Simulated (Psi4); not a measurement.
**SiHF3 (SMILES F[SiH](F)F) at HF/3-21G**

What is the energy change on altering one bond length of SiHF3 at HF/3-21G? 

The results are computed with Psi4 1.11.

3 further runs of the same task are left out: 3 set aside as unsound or not needed.

## 1. Starting point

SiHF3 has 5 atoms, charge 0, and is taken as a singlet. As SMILES, `F[SiH](F)F`. Geometry: relaxed at PBE0-D4/def2-TZVP.

Bond lengths: F1–Si2 1.573 Å, Si2–F3 1.573 Å, Si2–F4 1.573 Å, Si2–H5 1.461 Å. Angles: F1–Si2–F3 108.3°, F1–Si2–F4 108.3°, F3–Si2–F4 108.3°, F1–Si2–H5 110.7°, F3–Si2–H5 110.7°, F4–Si2–H5 110.7°.

## 2. Energy and gradient at HF/3-21G

Contents of f3hsi.xyz:

```xyz
5
F3HSi
F     -0.447100    -0.082200     1.491300
Si     0.040700     0.001700    -0.001800
F     -0.597100     1.281400    -0.657200
F     -0.495900    -1.263300    -0.767200
H      1.499400     0.062400    -0.065100
```

Contents of job.py:

```python
import psi4

psi4.set_memory(1600000000)
psi4.set_num_threads(1)
psi4.set_output_file('run.log', False)

with open('f3hsi.xyz') as f:
    atoms = ''.join(f.readlines()[2:])
m = psi4.geometry('0 1\n' + atoms + 'symmetry c1')

options = {'puream': True, 'e_convergence': 1e-09, 'd_convergence': 1e-08, 'scf_type': 'pk'}
psi4.set_options(options)

e_tot = psi4.gradient("scf/3-21G")
print('gradient / Eh bohr^-1')
print(e_tot.np.round(6))
```

Launch:

```
python job.py
```

run.log, cut to the lines that bear on the results:

```text
[...]
  Running in c1 symmetry.
[...]
  Nuclear repulsion =  188.407850402666924
[...]
  Multiplicity = 1
[...]
  Nalpha       = 21
  Nbeta        = 21
[...]
    Number of basis functions: 42
[...]
   @RHF iter   1:  -584.79964109962407   -9.12568e-01   1.06109e-02 DIIS/ADIIS
[...]
   @RHF iter  10:  -584.87328978232722   -3.41061e-13   4.15596e-09 DIIS
[...]
    Orbital Energies [Eh]
    ---------------------
    Doubly Occupied:
       1A    -68.472582     2A    -26.179537     3A    -26.178788
       4A    -26.178765     5A     -6.265948     6A     -4.363431
       7A     -4.363429     8A     -4.362665     9A     -1.636575
      10A     -1.602414    11A     -1.602376    12A     -0.820459
      13A     -0.728793    14A     -0.723749    15A     -0.723744
      16A     -0.666233    17A     -0.666228    18A     -0.651404
      19A     -0.651384    20A     -0.641266    21A     -0.561916
[...]
  @RHF Final Energy:  -584.87328978232722
   => Energetics <=
    Nuclear Repulsion Energy =            188.4078504026669236
    One-Electron Energy =               -1190.4789159832989753
    Two-Electron Energy =                 417.1977757983049173
    Total Energy =                       -584.8732897823272197
[...]
 Multipole Moments:
 ------------------------------------------------------------------------------------
     Multipole            Electronic (a.u.)      Nuclear  (a.u.)        Total (a.u.)
 ------------------------------------------------------------------------------------
 L = 1.  Multiply by 2.5417464519 to convert [e a0] to [Debye]
 Dipole X            :         -1.5106635            2.2804039            0.7697404
 Dipole Y            :         -0.0628469            0.0949100            0.0320631
 Dipole Z            :          0.0654487           -0.0990473           -0.0335986
 Magnitude           :                                                    0.7711402
[...]
  -Total Gradient:
     Atom            X                  Y                   Z
    ------   -----------------  -----------------  -----------------
       1        0.011523129587     0.001489624382    -0.023828186094
       2       -0.043712631007    -0.001806328070     0.001793051248
       3        0.013947565506    -0.020218882076     0.010273792697
       4        0.012335997557     0.020292116781     0.012017692607
       5        0.005905938361     0.000243468983    -0.000256350455
[...]
```

On the terminal:

```text
gradient / Eh bohr^-1
[[ 0.011523  0.00149  -0.023828]
 [-0.043713 -0.001806  0.001793]
 [ 0.013948 -0.020219  0.010274]
 [ 0.012336  0.020292  0.012018]
 [ 0.005906  0.000243 -0.000256]]
```

Wall time 1.9 s (1 thread of AMD EPYC 7R43 (Zen 3), shared host); peak memory 0.18 GiB.

## 3. The distorted shape, same level

Contents of job.json:

```json
{
 "schema_name": "qcschema_input",
 "schema_version": 1,
 "molecule": {
  "schema_name": "qcschema_molecule",
  "schema_version": 2,
  "symbols": ["F", "Si", "F", "F", "H"],
  "geometry": [0.37195479, 2.71331223, 4.55385068, 1.2937632, 2.87186026, 1.7323006, 0.08849587, 5.29014278, 0.4937741, -0.93711519, -2.38729101, -1.44979788, 4.05030669, 2.98656663, 1.61268094],
  "molecular_charge": 0,
  "molecular_multiplicity": 1,
  "fix_symmetry": "c1",
  "fix_com": true,
  "fix_orientation": true
 },
 "driver": "gradient",
 "model": {
  "method": "scf",
  "basis": "3-21G"
 },
 "keywords": {
  "puream": true,
  "e_convergence": 1e-09,
  "d_convergence": 1e-08,
  "scf_type": "pk",
  "scf_properties": ["WIBERG_LOWDIN_INDICES", "DIPOLE", "MULLIKEN_CHARGES"]
 }
}
```

Launch:

```
psi4 --qcschema job.json -n 1 --memory 1600MB
```

stdout, cut to the lines that bear on the results:

```text
[...]
  Running in c1 symmetry.
[...]
  Nuclear repulsion =  151.166411377491670
[...]
  Multiplicity = 1
[...]
  Nalpha       = 21
  Nbeta        = 21
[...]
    Number of basis functions: 42
[...]
   @RHF iter   1:  -584.34545179977943   -1.04367e+00   1.51102e-02 ADIIS/DIIS
[...]
   @RHF iter  15:  -584.54406344009965    1.13687e-13   8.83610e-09 DIIS
[...]
  @RHF Final Energy:  -584.54406344009965
   => Energetics <=
    Nuclear Repulsion Energy =            151.1664113774916700
    One-Electron Energy =               -1116.0063081794380651
    Two-Electron Energy =                 380.2958333618468032
    Total Energy =                       -584.5440634400996487
[...]
 Multipole Moments:
 ------------------------------------------------------------------------------------
     Multipole            Electronic (a.u.)      Nuclear  (a.u.)        Total (a.u.)
 ------------------------------------------------------------------------------------
 L = 1.  Multiply by 2.5417464519 to convert [e a0] to [Debye]
 Dipole X            :        -16.3529082           17.8730107            1.5201025
 Dipole Y            :        -92.0151738           93.7380863            1.7229124
 Dipole Z            :        -57.2581517           58.2453314            0.9871797
 Magnitude           :                                                    2.5007324
[...]
  Mulliken Charges: (a.u.)
   Center  Symbol    Alpha    Beta     Spin     Total
       1     F     4.74191  4.74191  0.00000 -0.48383
       2    SI     6.22149  6.22149  0.00000  1.55703
       3     F     4.74192  4.74192  0.00000 -0.48383
       4     F     4.72075  4.72075  0.00000 -0.44151
       5     H     0.57393  0.57393  0.00000 -0.14786
   Total alpha = 21.00000, Total beta = 21.00000, Total charge = -0.00000
  Wiberg Bond Indices using Orthogonal Lowdin Orbitals:
[...]
  -Total Gradient:
     Atom            X                  Y                   Z
    ------   -----------------  -----------------  -----------------
       1        0.015360501057     0.009132625452    -0.019490401184
       2       -0.016804419876     0.033199055377     0.022131399433
       3        0.017810029190    -0.012795579563     0.014960698650
       4       -0.019005329484    -0.043169184411    -0.026071271642
       5        0.002639219112     0.013633083146     0.008469574747
[...]
```

The result, in JSON:

```text
{
 "driver": "gradient",
 "model": {
  "method": "scf",
  "basis": "3-21G"
 },
 "success": true,
 "return_result": [0.015360501056618181, 0.009132625451735285, -0.01949040118444395, -0.016804419875760902, 0.03319905537732984, 0.02213139943296731, 0.017810029190003532, -0.012795579562824122, 0.014960698649648108, -0.01900532948396694, -0.0431691844109211, -0.026071271641713016, 0.002639219111634672, 0.013633083146358742, 0.008469574746500324],
 "properties": {
  "calcinfo_nbasis": 42,
  "calcinfo_nmo": 42,
  "calcinfo_nalpha": 21,
  "calcinfo_nbeta": 21,
  "calcinfo_natom": 5,
  "nuclear_repulsion_energy": 151.16641137749167,
  "return_energy": -584.5440634400996,
  "return_gradient": [0.015360501056618181, 0.009132625451735285, -0.01949040118444395, -0.016804419875760902, 0.03319905537732984, 0.02213139943296731, 0.017810029190003532, -0.012795579562824122, 0.014960698649648108, -0.01900532948396694, -0.0431691844109211, -0.026071271641713016, 0.002639219111634672, 0.013633083146358742, 0.008469574746500324],
  "scf_one_electron_energy": -1116.006308179438,
  "scf_two_electron_energy": 380.2958333618468,
  "scf_dipole_moment": [1.5201025034541509, 1.7229124434668108, 0.9871796925318037],
  "scf_total_energy": -584.5440634400996,
  "scf_total_gradient": [0.015360501056618181, 0.009132625451735285, -0.01949040118444395, -0.016804419875760902, 0.03319905537732984, 0.02213139943296731, 0.017810029190003532, -0.012795579562824122, 0.014960698649648108, -0.01900532948396694, -0.0431691844109211, -0.026071271641713016, 0.002639219111634672, 0.013633083146358742, 0.008469574746500324],
  "scf_iterations": 15
 }
}
```

It took 1.9 s on 1 thread of AMD EPYC 7R43 (Zen 3), shared host; peak memory 0.18 GiB.

## 4. What came out

Level: HF/3-21G.

```
                                                          quantity          value
                                         first shape: total energy  -584.87329 Eh
                                        first shape: dipole moment         1.96 D
                                          first shape: HOMO energy      -15.29 eV
                                          first shape: LUMO energy        5.74 eV
                                        first shape: HOMO–LUMO gap       21.03 eV
                             first shape: largest force on an atom     2.252 eV/Å
                                     distorted shape: total energy  -584.54406 Eh
                                    distorted shape: dipole moment         6.36 D
                                      distorted shape: HOMO energy       -9.08 eV
                                      distorted shape: LUMO energy       -2.53 eV
                                    distorted shape: HOMO–LUMO gap        6.55 eV
                         distorted shape: largest force on an atom     2.771 eV/Å
energy change with the Si2–F4 bond stretched from 1.573 to 3.460 Å       8.959 eV
```

In words: One bond (distorted shape) is far stretched, which a spin-restricted single reference describes badly; a broken-symmetry solution may lie lower. With the Si2–F4 bond stretched from 1.573 to 3.460 Å the energy rises by 8.96 eV (207 kcal/mol). The first shape isn't relaxed at this level, so the change isn't measured from a minimum. A restricted reference can't describe the breaking bond well at this length. The largest force (first shape) is 2.25 eV/Å: the shape isn't a stationary point for this species at this level. Mulliken charges (distorted shape) run from -0.48 on F1 to +1.56 on Si2; they depend strongly on the basis.
